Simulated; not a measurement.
# Be4GaSb3: what a guessed cell relaxes into

Aim: relax a trial structure of Be4GaSb3 and see where it ends.

Computed with an electronic-structure code (DFT PBE, scalar-relativistic, plane waves, PAW, unless a step's input says otherwise).

**1. The starting structure**

It takes space group Pm-3m (No. 221, cubic). Conventional cell: a = 5.524 Å, b = 5.524 Å, c = 5.524 Å, α = 90.00°, β = 90.00°, γ = 90.00°. Be (site symmetry 4/mmm) is surrounded by 2 Be at 2.76 Å and 4 Sb at 2.76 Å. Around Be (site symmetry m-3m) lie 6 Be at 2.76 Å. Around Ga (site symmetry m-3m) lie 6 Sb at 2.76 Å. Around Sb (site symmetry 4/mmm) lie 4 Be at 2.76 Å and 2 Ga at 2.76 Å.

As a file:

```
CELL_PARAMETERS angstrom
5.52407 0.00000 0.00000
0.00000 5.52407 0.00000
0.00000 0.00000 5.52407
ATOMIC_POSITIONS crystal
Be 0.50000 0.00000 0.00000
Be 0.00000 0.50000 0.00000
Be 0.00000 0.00000 0.50000
Be 0.00000 0.00000 0.00000
Ga 0.50000 0.50000 0.50000
Sb 0.00000 0.50000 0.50000
Sb 0.50000 0.00000 0.50000
Sb 0.50000 0.50000 0.00000
```

The cell is invented: random cell by space group and Wyckoff sites (Pm-3m, No. 221). The dimensions are guesses.

**2. Probe: one point on a coarse mesh**

Input file input.yaml:

```yaml
crystal:
  lattice:
    - [5.52407445, 0.0, 0.0]
    - [0.0, 5.52407445, 0.0]
    - [0.0, 0.0, 5.52407445]
  atoms:
    - { symbol: Be, position: [0.5, 0.0, 0.0] }
    - { symbol: Be, position: [0.0, 0.5, 0.0] }
    - { symbol: Be, position: [0.0, 0.0, 0.5] }
    - { symbol: Be, position: [0.0, 0.0, 0.0] }
    - { symbol: Ga, position: [0.5, 0.5, 0.5] }
    - { symbol: Sb, position: [0.0, 0.5, 0.5] }
    - { symbol: Sb, position: [0.5, 0.0, 0.5] }
    - { symbol: Sb, position: [0.5, 0.5, 0.0] }
basis:
  ecutwfc: 420
kpoints:
  mp_grid: { grid: [4, 4, 4] }
hamiltonian:
  xc: pbe
scf:
  occupations: { method: gaussian, width: 0.1 }
  lower_state_search: "off"
output:
  forces: true
  stress: true
  eigenvalues: true
```

Launch:

```sh
$ dft run input.yaml --threads 1 --pin off --max-ram 2048MiB --backend cpu --events-out ev --progress --plain --runs-dir out
```

Log, cut to the lines that bear on the results:

```text
[...]
SCF converged after 8 iterations
Free energy (F): -23602.218127 eV
[...]
E sigma→0 (E₀):  -23602.210778 eV
Entropy (-TS):   -0.014697 eV (-1.837 meV/atom)
Fermi energy:    7.190998 eV
[...]
--- Forces (eV/Å), atoms counted from 1 ---
  atom   1  Be    -0.00000000    -0.00000000     0.00000000
  atom   2  Be     0.00000000     0.00000000     0.00000000
  atom   3  Be     0.00000000    -0.00000000    -0.00000000
  atom   4  Be    -0.00000000     0.00000000    -0.00000000
  atom   5  Ga    -0.00000000    -0.00000000     0.00000000
  atom   6  Sb     0.00000000     0.00000000     0.00000000
  atom   7  Sb     0.00000000    -0.00000000     0.00000000
  atom   8  Sb     0.00000000    -0.00000000     0.00000000
[...]
--- Stress (GPa, compression-positive) ---
       -5.608383       0.000000       0.000000
        0.000000      -5.608383       0.000000
        0.000000       0.000000      -5.608383
  P = ⅓ Tr σ = -5.6084 GPa (-56.084 kbar)
--- Band table (eV; the first three rows and the last of 10) ---
[...]
```

Wall time 4.4 s (1 thread of Arm Neoverse V2, shared host); peak memory 0.42 GiB.

Read-out: pressure -5.6 GPa, largest force 0.00 eV/Å, gap on this mesh none (metal). A cheap, loose relaxation comes first.

**3. A loose first relaxation**

input.yaml, as its differences from that of step 2:

```diff
@@ -27 +27,6 @@
   eigenvalues: true
+relax:
+  adjacent_minimum: "off"
+  f_tol: 0.04
+  max_steps: 70
+  cell: { stress_tol: 0.4 }
```

Launch:

```sh
$ dft run input.yaml --threads 1 --pin off --max-ram 2048MiB --backend cpu --events-out ev --progress --plain --runs-dir out
```

Log:

```text
Warning: RAYON_NUM_THREADS=1 ignored (pool sized by the plan → 1); use --threads N
Engine: dft, aarch64-unknown-linux-gnu
Pseudopotentials: kind: paw
Pseudopotential: Be, paw, valence charge 2, recommended cutoff 420 eV (normal), Be.paw
Pseudopotential: Ga, paw, valence charge 13, recommended cutoff 420 eV (normal), Ga.paw
Pseudopotential: Sb, paw, valence charge 15, recommended cutoff 420 eV (normal), Sb.paw
Functional definition: PBE
  parameter kappa = 0.804
  parameter beta = 0.06672455060314922
  exchange = pbe_x(kappa = kappa, mu = beta*pi^2/3)
  correlation = pbe_c(beta = beta)
Crystal: 8 atoms, lattice volume = 168.569 Å³
Basis set: ecut = 420 eV, 3287 PW (Γ), exchange–correlation on 80×80×80 points (8 copies of the dense FFT grid, shifted against one another)
Bands: 41, of which v1, the nominal top of the filled ones, is band 33 counted from 1 (32 counted from 0)
Symmetry: 48 space group operations
Space group: Pm-3m (ITA 221), of the structure as read, at distance tolerance 5.5e-5 Å
k-points: 10 of 64
Non-local potential: Be, projectors of the file, l = 0: 2, l = 1: 2, l = 2: 1
Non-local potential: Ga, projectors of the file, l = 0: 2, l = 1: 2, l = 2: 3, l = 3: 1
Non-local potential: Sb, projectors of the file, l = 0: 2, l = 1: 2, l = 2: 2, l = 3: 2
PAW form: soft (Blöchl's): semilocal exchange-correlation on the pseudo side does not see the compensation charge
PAW one-centre angular grid: Be, 110 points (default); XC on 64 Gauss nodes
PAW one-centre angular grid: Ga, 590 points (default); XC on 64 Gauss nodes
PAW one-centre angular grid: Sb, 590 points (default); XC on 64 Gauss nodes
Initial density: superposition of atomic densities (neutral atoms: chi_scale 0, normalization atom), corrected by the library's trained network
Initial wavefunctions: pseudopotential atomic-orbital guess
Functional: x = pbe(κ = 0.804, μ = 0.2195149727645171), c = pbe(β = 0.06672455060314922)
SCF iter   1: F=—  HF=-23602.225160 eV  |F-HF|=—  |Δ(HF+E_count)|=         —  Δρ=2.44e-3  dr2=1.74e-2  ethr=1.77e-3  ⟨swp⟩=9.7  Hψ=1979  notcnv=0
preconditioner: auto → Kerker (q_TF=auto, 2.334 Å⁻¹)  [metal: Δε(μ)=0.088 eV  Ē_g=9.537 eV  σ=0.100 eV  W_gap=0.47  n_scr=32 (ndim 8)  ℏωp=17.2 eV  f_vac=0.000  D(μ)=2.87/eV (n_scr^D=18)]
SCF iter   2: F=—  HF=-23602.220813 eV  |F-HF|=—  |Δ(HF+E_count)|=   4.35e-3  Δρ=1.58e-3  dr2=8.58e-3  ethr=2.63e-5  ⟨swp⟩=2.7  Hψ=790  notcnv=0
SCF iter   3: F=—  HF=-23602.218745 eV  |F-HF|=—  |Δ(HF+E_count)|=   2.07e-3  Δρ=5.62e-4  dr2=5.51e-4  ethr=1.30e-5  ⟨swp⟩=3.0  Hψ=680  notcnv=0
SCF iter   4: F=—  HF=-23602.218401 eV  |F-HF|=—  |Δ(HF+E_count)|=   3.44e-4  Δρ=2.09e-4  dr2=9.00e-5  ethr=8.35e-7  ⟨swp⟩=2.0  Hψ=702  notcnv=0
SCF iter   5: F=—  HF=-23602.218129 eV  |F-HF|=—  |Δ(HF+E_count)|=   2.71e-4  Δρ=5.71e-5  dr2=9.10e-6  ethr=1.36e-7  ⟨swp⟩=2.0  Hψ=708  notcnv=0
SCF iter   6: F=—  HF=-23602.218129 eV  |F-HF|=—  |Δ(HF+E_count)|=   5.24e-7  Δρ=3.83e-5  dr2=1.87e-6  ethr=1.38e-8  ⟨swp⟩=2.5  Hψ=683  notcnv=0
SCF iter   7: F=—  HF=-23602.218127 eV  |F-HF|=—  |Δ(HF+E_count)|=   2.00e-6  Δρ=1.27e-5  dr2=4.80e-7  ethr=2.84e-9  ⟨swp⟩=2.0  Hψ=520  notcnv=0
SCF iter   8: F=-23602.218127 eV  HF=-23602.218127 eV  |F-HF|=1.21e-8  |Δ(HF+E_count)|=   9.40e-8  Δρ=2.31e-6  dr2=1.69e-8  ethr=1.52e-10  ⟨swp⟩=8.5  Hψ=1989  notcnv=0
SCF 1 converged in 8 iterations: F = -23602.218127 eV  dr2 = 1.69e-8
relax step   1: F+E_penalty+E_count = -23602.21812666 eV  Δ(F+E_penalty+E_count) = +0.000e0 eV  max|allowed force component| = 7.012e-29 eV/Å  Δτ_max = 0.0000 Å  P = -5.608 GPa  Ω = 168.569 Å³  (8 SCF iters, dr2 threshold 1.00e-7 eV, accepted)
Crystal: 8 atoms, lattice volume = 145.098 Å³
Basis set: ecut = 420 eV, 2897 PW (Γ), exchange–correlation on 80×80×80 points (8 copies of the dense FFT grid, shifted against one another)
Initial density: handed on by an earlier stage of this run
Initial wavefunctions: those handed on with the density
iter 1 solved again at ethr=2.47e-4 eV; its pass at ethr=3.10e-3 eV (dr2=1.63e-1 eV) is discarded
SCF iter   1: F=—  HF=-23602.606740 eV  |F-HF|=—  |Δ(HF+E_count)|=         —  Δρ=5.96e-3  dr2=1.64e-1  ethr=2.47e-4  ⟨swp⟩=1.0  Hψ=2232  notcnv=0
preconditioner: auto → Resta (q_TF=auto, 2.393 Å⁻¹)  ε∞=4.3  [insulator: Δε(μ)=0.181 eV  Ē_g=10.115 eV  σ=0.100 eV  W_gap=0.80  n_scr=32 (ndim 8)  ℏωp=18.5 eV  f_vac=0.000  D(μ)=2.88/eV (n_scr^D=18)  ε∞_Penn≈4.3]
SCF iter   2: F=—  HF=-23602.570590 eV  |F-HF|=—  |Δ(HF+E_count)|=   3.61e-2  Δρ=2.59e-3  dr2=1.43e-2  ethr=2.47e-4  ⟨swp⟩=2.2  Hψ=556  notcnv=0
SCF iter   3: F=—  HF=-23602.568336 eV  |F-HF|=—  |Δ(HF+E_count)|=   2.25e-3  Δρ=9.23e-4  dr2=1.19e-3  ethr=2.16e-5  ⟨swp⟩=2.0  Hψ=499  notcnv=0
SCF iter   4: F=—  HF=-23602.568549 eV  |F-HF|=—  |Δ(HF+E_count)|=   2.13e-4  Δρ=3.86e-4  dr2=1.79e-4  ethr=1.80e-6  ⟨swp⟩=2.0  Hψ=576  notcnv=0
SCF iter   5: F=—  HF=-23602.568290 eV  |F-HF|=—  |Δ(HF+E_count)|=   2.59e-4  Δρ=1.16e-4  dr2=2.38e-5  ethr=2.71e-7  ⟨swp⟩=2.0  Hψ=560  notcnv=0
SCF iter   6: F=—  HF=-23602.568294 eV  |F-HF|=—  |Δ(HF+E_count)|=   3.54e-6  Δρ=2.12e-5  dr2=9.81e-7  ethr=3.60e-8  ⟨swp⟩=2.0  Hψ=577  notcnv=0
SCF iter   7: F=-23602.568294 eV  HF=-23602.568294 eV  |F-HF|=1.25e-9  |Δ(HF+E_count)|=   1.11e-7  Δρ=3.68e-6  dr2=1.92e-8  ethr=1.21e-9  ⟨swp⟩=6.6  Hψ=1636  notcnv=0
SCF 2 converged in 7 iterations: F = -23602.568294 eV  dr2 = 1.92e-8
relax step   2: F+E_penalty+E_count = -23602.56829381 eV  Δ(F+E_penalty+E_count) = -3.502e-1 eV  max|allowed force component| = 1.358e-28 eV/Å  Δτ_max = 0.0000 Å  P = +1.877 GPa  Ω = 145.098 Å³  energy of the carried Pulay correction = +4.871e-3 eV  (7 SCF iters, dr2 threshold 8.00e-7 eV, accepted)
Crystal: 8 atoms, lattice volume = 150.346 Å³
Basis set: ecut = 420 eV, 2945 PW (Γ), exchange–correlation on 80×80×80 points (8 copies of the dense FFT grid, shifted against one another)
iter 1 solved again at ethr=1.39e-5 eV; its pass at ethr=3.10e-3 eV (dr2=9.20e-3 eV) is discarded
SCF iter   1: F=—  HF=-23602.591156 eV  |F-HF|=—  |Δ(HF+E_count)|=         —  Δρ=1.54e-3  dr2=1.03e-2  ethr=1.39e-5  ⟨swp⟩=1.9  Hψ=2102  notcnv=0
preconditioner: auto → Kerker (q_TF=auto, 2.378 Å⁻¹)  [metal: Δε(μ)=0.095 eV  Ē_g=10.060 eV  σ=0.100 eV  W_gap=0.48  n_scr=32 (ndim 8)  ℏωp=18.2 eV  f_vac=0.000  D(μ)=3.98/eV (n_scr^D=26)]
SCF iter   2: F=—  HF=-23602.589349 eV  |F-HF|=—  |Δ(HF+E_count)|=   1.81e-3  Δρ=9.39e-4  dr2=3.77e-3  ethr=1.39e-5  ⟨swp⟩=1.0  Hψ=410  notcnv=0
SCF iter   3: F=—  HF=-23602.588513 eV  |F-HF|=—  |Δ(HF+E_count)|=   8.36e-4  Δρ=1.73e-4  dr2=5.74e-5  ethr=5.71e-6  ⟨swp⟩=2.0  Hψ=494  notcnv=0
SCF iter   4: F=—  HF=-23602.588310 eV  |F-HF|=—  |Δ(HF+E_count)|=   2.03e-4  Δρ=1.07e-4  dr2=1.68e-5  ethr=8.70e-8  ⟨swp⟩=2.0  Hψ=573  notcnv=0
SCF iter   5: F=—  HF=-23602.588304 eV  |F-HF|=—  |Δ(HF+E_count)|=   6.12e-6  Δρ=3.71e-5  dr2=3.61e-6  ethr=2.55e-8  ⟨swp⟩=2.0  Hψ=522  notcnv=0
SCF iter   6: F=-23602.588304 eV  HF=-23602.588304 eV  |F-HF|=6.02e-9  |Δ(HF+E_count)|=   1.15e-7  Δρ=9.11e-6  dr2=1.69e-7  ethr=1.21e-9  ⟨swp⟩=7.4  Hψ=1732  notcnv=0
SCF 3 converged in 6 iterations: F = -23602.588304 eV  dr2 = 1.69e-7
relax step   3: F+E_penalty+E_count = -23602.58830391 eV  Δ(F+E_penalty+E_count) = -2.001e-2 eV  max|allowed force component| = 1.239e-28 eV/Å  Δτ_max = 0.0000 Å  P = -0.467 GPa  Ω = 150.346 Å³  energy of the carried Pulay correction = +3.720e-3 eV  (6 SCF iters, dr2 threshold 8.00e-7 eV, accepted)
Crystal: 8 atoms, lattice volume = 149.246 Å³
iter 1 solved again at ethr=5.28e-7 eV; its pass at ethr=3.10e-3 eV (dr2=3.49e-4 eV) is discarded
SCF iter   1: F=—  HF=-23602.590605 eV  |F-HF|=—  |Δ(HF+E_count)|=         —  Δρ=3.18e-4  dr2=4.79e-4  ethr=5.28e-7  ⟨swp⟩=2.9  Hψ=1953  notcnv=0
preconditioner: auto → Resta (q_TF=auto, 2.381 Å⁻¹)  ε∞=4.3  [insulator: Δε(μ)=0.115 eV  Ē_g=10.065 eV  σ=0.100 eV  W_gap=0.57  n_scr=32 (ndim 8)  ℏωp=18.2 eV  f_vac=0.000  D(μ)=3.44/eV (n_scr^D=18)  ε∞_Penn≈4.3]
SCF iter   2: F=—  HF=-23602.590298 eV  |F-HF|=—  |Δ(HF+E_count)|=   3.07e-4  Δρ=1.38e-4  dr2=4.93e-5  ethr=5.28e-7  ⟨swp⟩=2.0  Hψ=488  notcnv=0
SCF iter   3: F=—  HF=-23602.590288 eV  |F-HF|=—  |Δ(HF+E_count)|=   9.77e-6  Δρ=4.51e-5  dr2=2.92e-6  ethr=7.47e-8  ⟨swp⟩=2.0  Hψ=493  notcnv=0
SCF iter   4: F=—  HF=-23602.590289 eV  |F-HF|=—  |Δ(HF+E_count)|=   2.65e-7  Δρ=2.24e-5  dr2=6.29e-7  ethr=8.26e-10  ⟨swp⟩=7.2  Hψ=1812  notcnv=0
SCF iter   5: F=-23602.590288 eV  HF=-23602.590288 eV  |F-HF|=8.88e-9  |Δ(HF+E_count)|=   2.45e-7  Δρ=5.89e-6  dr2=6.28e-8  ethr=8.26e-10  ⟨swp⟩=5.2  Hψ=1436  notcnv=0
SCF 4 converged in 5 iterations: F = -23602.590288 eV  dr2 = 6.28e-8
relax step   4: F+E_penalty+E_count = -23602.59028836 eV  Δ(F+E_penalty+E_count) = -1.984e-3 eV  max|allowed force component| = 1.271e-29 eV/Å  Δτ_max = 0.0000 Å  P = -0.036 GPa  Ω = 149.246 Å³  energy of the carried Pulay correction = +3.958e-3 eV  (5 SCF iters, dr2 threshold 5.45e-7 eV, accepted)
Basis set: ecut = 420 eV, 2945 PW (Γ), exchange–correlation on 72×72×72 points (8 copies of the dense FFT grid, shifted against one another)
Initial wavefunctions: pseudopotential atomic-orbital guess (no wavefunctions were taken with the density)
iter 1 solved again at ethr=1.28e-6 eV; its pass at ethr=3.10e-3 eV (dr2=8.43e-4 eV) is discarded
SCF iter   1: F=—  HF=-23602.585996 eV  |F-HF|=—  |Δ(HF+E_count)|=         —  Δρ=1.11e-4  dr2=3.45e-6  ethr=1.28e-6  ⟨swp⟩=3.1  Hψ=2863  notcnv=0
eigensolver tolerance schedule: the retry pair's looser diagonalisation over-reported the residual by 243.50 of it (diagonalisation noise at 0.11 of the residual, at the tolerance the schedule requests for it); recorded, not acted on — ethr = c·dr2/N_el stays at c = 1.0e-1
preconditioner: auto → Resta (q_TF=auto, 2.381 Å⁻¹)  ε∞=4.3  [insulator: Δε(μ)=0.114 eV  Ē_g=10.070 eV  σ=0.100 eV  W_gap=0.57  n_scr=32 (ndim 8)  ℏωp=18.2 eV  f_vac=0.000  D(μ)=3.47/eV (n_scr^D=18)  ε∞_Penn≈4.3]
SCF iter   2: F=—  HF=-23602.586350 eV  |F-HF|=—  |Δ(HF+E_count)|=   3.54e-4  Δρ=7.94e-5  dr2=3.17e-6  ethr=5.22e-9  ⟨swp⟩=2.1  Hψ=587  notcnv=0
SCF iter   3: F=—  HF=-23602.586352 eV  |F-HF|=—  |Δ(HF+E_count)|=   2.01e-6  Δρ=1.55e-5  dr2=7.94e-8  ethr=4.81e-9  ⟨swp⟩=2.0  Hψ=565  notcnv=0
SCF iter   4: F=—  HF=-23602.586352 eV  |F-HF|=—  |Δ(HF+E_count)|=   1.60e-7  Δρ=2.57e-6  dr2=5.46e-9  ethr=1.20e-10  ⟨swp⟩=2.1  Hψ=605  notcnv=0
SCF iter   5: F=-23602.586352 eV  HF=-23602.586352 eV  |F-HF|=4.22e-10  |Δ(HF+E_count)|=   1.30e-8  Δρ=7.54e-7  dr2=6.63e-10  ethr=7.76e-12  ⟨swp⟩=5.9  Hψ=1481  notcnv=0
SCF 5 converged in 5 iterations: F = -23602.586352 eV  dr2 = 6.63e-10
relax step   5: F+E_penalty+E_count = -23602.58635231 eV  Δ(F+E_penalty+E_count) = +3.936e-3 eV  max|allowed force component| = 2.471e-29 eV/Å  Δτ_max = 0.0000 Å  P = -0.041 GPa  Ω = 149.246 Å³  stress off target by 4.08e-2 GPa  SCF on the basis re-selected at this cell (its energy is not comparable with the rows above)  (5 SCF iters)
basis re-selected at this cell: Δ(F+E_penalty+E_count) = +3.936e-3 eV, ΔP = -0.005 GPa vs the last step (what re-selecting the basis moved, of the pressure what is left beyond the Pulay correction that the steps carried, after the strain that the cell walked since its last selection, with what the two solves' SCF thresholds leave and, on support functions, any second-order correction that the steps lacked; it is no measure of the basis error at this ecutwfc). The dense FFT grid was sized anew with the basis: this SCF ran on 36×36×36 points, the steps before it on 40×40×40, so part of this shift can come from that change (see relax.cell in the input reference). This SCF's stress stands 4.08e-2 GPa from its target on what of the cell is left free (relax.cell.stress_tol is 4.00e-1 GPa) and its largest allowed force component is 2.47e-29 eV/Å (relax.f_tol is 4.00e-2 eV/Å): within both
SCF converged after 5 iterations
Free energy (F): -23602.586352 eV
Harris-Foulkes:  -23602.586352 eV  (|F-HF|=4.22e-10)
Internal energy: -23602.569010 eV  (E = F + TS)
E sigma→0 (E₀):  -23602.577681 eV
Entropy (-TS):   -0.017342 eV (-2.168 meV/atom)
Fermi energy:    8.676416 eV
--- Per-component energies (eV) ---
  E_band       = -559.768886
  E_kinetic    = 804.970424
  E_local      = -8044.920986  (includes V_loc(G=0)·N_el)
  E_nonlocal   = 1530.453363
  E_hartree    = 3736.917489
  E_xc         = -557.890761
  E_vxc        = -423.053618  (∫ρ·V_xc dr)
  E_paw        = -15953.156188  (= ΣΔE_a)
  E_vpaw       = -1901.051262  (= ΣTr[D̂ρ^β])
  E_aug_tail   = -0.000114  (compensation charges beyond the density's cutoff)
  E_ewald      = -5118.942237
  E_smearing   = -0.017342  (= −TS)
  E_closure    = 0.000000  (closes the sum)
  Σ components = -23602.586352   (vs F -23602.586352, Δ=0.00e0)
--- Forces (eV/Å), atoms counted from 1 ---
  atom   1  Be    -0.00000000    -0.00000000     0.00000000
  atom   2  Be    -0.00000000     0.00000000    -0.00000000
  atom   3  Be    -0.00000000    -0.00000000     0.00000000
  atom   4  Be     0.00000000     0.00000000    -0.00000000
  atom   5  Ga     0.00000000    -0.00000000     0.00000000
  atom   6  Sb     0.00000000     0.00000000    -0.00000000
  atom   7  Sb    -0.00000000    -0.00000000    -0.00000000
  atom   8  Sb     0.00000000     0.00000000     0.00000000
  max |Σ_I F_I| component: 3.47e-29 eV/Å
--- Stress (GPa, compression-positive) ---
       -0.040758       0.000000      -0.000000
        0.000000      -0.040758       0.000000
       -0.000000       0.000000      -0.040758
  P = ⅓ Tr σ = -0.0408 GPa (-0.408 kbar)
--- Band table (eV; the first three rows and the last of 10) ---
  k-point 0: bands = ["-20.1449", "-20.1190", "-20.1190", "-20.0931", "-20.0931", "-20.0931", "-20.0555", "-20.0555", "-20.0555", "-20.0487", "-20.0487", "-20.0275", "-20.0150", "-20.0150", "-20.0150", "-6.4570", "-6.4570", "-6.3422", "-6.3422", "-6.3422", "-3.4549", "0.3681", "0.3681", "3.3823", "3.3823", "3.3823", "4.0926", "6.7540", "6.7540", "6.7540", "7.4113", "7.4113", "7.4113", "7.9665", "8.9483", "8.9483", "10.6867", "10.6867", "10.6867", "12.4513", "12.4513"]
  k-point 1: bands = ["-20.1412", "-20.1209", "-20.1190", "-20.0930", "-20.0876", "-20.0876", "-20.0610", "-20.0610", "-20.0555", "-20.0488", "-20.0460", "-20.0302", "-20.0151", "-20.0151", "-20.0151", "-6.4569", "-6.4534", "-6.3446", "-6.3446", "-6.3422", "-3.1990", "-0.5565", "0.4146", "3.3394", "3.6612", "3.6612", "5.5275", "5.9548", "6.1020", "6.2097", "6.2097", "7.3923", "7.3923", "8.7732", "10.0360", "10.0360", "10.3269", "10.5471", "10.6710", "12.7272", "13.5789"]
  k-point 2: bands = ["-20.1363", "-20.1239", "-20.1191", "-20.0929", "-20.0745", "-20.0745", "-20.0740", "-20.0740", "-20.0555", "-20.0488", "-20.0416", "-20.0347", "-20.0152", "-20.0152", "-20.0152", "-6.4569", "-6.4499", "-6.3471", "-6.3471", "-6.3422", "-2.7595", "-1.4724", "0.4638", "3.8877", "4.1272", "4.1272", "4.4090", "5.4000", "5.4000", "5.4622", "7.6813", "7.6813", "8.4546", "9.0480", "9.3656", "9.3656", "9.7984", "10.7096", "13.1338", "13.2717", "13.6987"]
  k-point 9: bands = ["-20.1257", "-20.1257", "-20.1257", "-20.0763", "-20.0763", "-20.0763", "-20.0754", "-20.0754", "-20.0754", "-20.0369", "-20.0369", "-20.0369", "-20.0223", "-20.0120", "-20.0120", "-6.4435", "-6.4435", "-6.3524", "-6.3524", "-6.3524", "-1.0347", "-1.0347", "-1.0347", "0.1195", "3.1782", "3.1782", "3.1782", "4.8137", "9.8585", "9.8585", "10.2534", "10.2534", "10.2534", "11.4619", "11.4619", "11.4619", "11.5579", "11.5579", "11.5579", "11.9379", "11.9379"]
--- Relaxed structure (4 steps of the walk, 4 accepted, 1 SCFs on fresh bases) ---
  F+E_penalty+E_count = -23602.58635231 eV   max|allowed force component| = 2.471e-29 eV/Å   (the final SCF, on the basis selected at the relaxed cell)
  cell:  # Å, volume = 149.2462 Å³
    - [5.304377846288444, 4.0284034670099686e-33, 2.5358077601098604e-33]
    - [5.055566104016494e-33, 5.304377846288444, -5.135813185032629e-34]
    - [2.0222264416065976e-33, -5.135813185032629e-34, 5.304377846288444]
  atoms:
    - { symbol: Be, position: [0.5, -3.949471599056646e-36, 2.9961508681532458e-36] }
    - { symbol: Be, position: [1.46629807648308e-35, 0.5, 9.079245046810604e-38] }
    - { symbol: Be, position: [2.6284414435740535e-35, -1.0441131814348721e-36, 0.5] }
    - { symbol: Be, position: [6.310075315508008e-36, -2.1336225877074367e-36, 9.079245072177507e-38] }
    - { symbol: Ga, position: [0.5, 0.5, 0.5] }
    - { symbol: Sb, position: [-3.182275391893489e-35, 0.5, 0.5] }
    - { symbol: Sb, position: [0.5, 2.655679178714478e-35, 0.5] }
    - { symbol: Sb, position: [0.5, 0.5, 1.5434716593952262e-36] }
```

Run time: 21 s. Hardware: 1 thread of Arm Neoverse V2, shared host; peak memory 0.43 GiB.

Step by step:

| step | E - E(step 1) (eV/cell) | largest force component (eV/Å) | pressure (GPa) | volume (Å³) |
| --- | --- | --- | --- | --- |
| 1 | 0.0000 | 0.0000 | -5.61 | 168.57 |
| 2 | -0.3502 | 0.0000 | 1.88 | 145.10 |
| 3 | -0.3702 | 0.0000 | -0.47 | 150.35 |
| 4 | -0.3722 | 0.0000 | -0.04 | 149.25 |
| 5 | -0.3682 | 0.0000 | -0.04 | 149.25 |

Step 1 is the start. Step 5 repeats the geometry before it on a plane-wave basis chosen anew for that cell, so its energy need not be comparable with the rows above.

|  | before | after | change |
| --- | --- | --- | --- |
| a (Å) | 5.524 | 5.304 | -4.0 % |
| b (Å) | 5.524 | 5.304 | -4.0 % |
| c (Å) | 5.524 | 5.304 | -4.0 % |
| volume (Å³/atom) | 21.07 | 18.66 | -11.5 % |
| shortest distance (Å) | 2.762 | 2.652 | -4.0 % |
| space group (0.01 Å) | Pm-3m | Pm-3m | same |

The run keeps the 48 symmetry operations of the start, so it could not have lowered the symmetry.

(Part 1 of 2 ends here.)
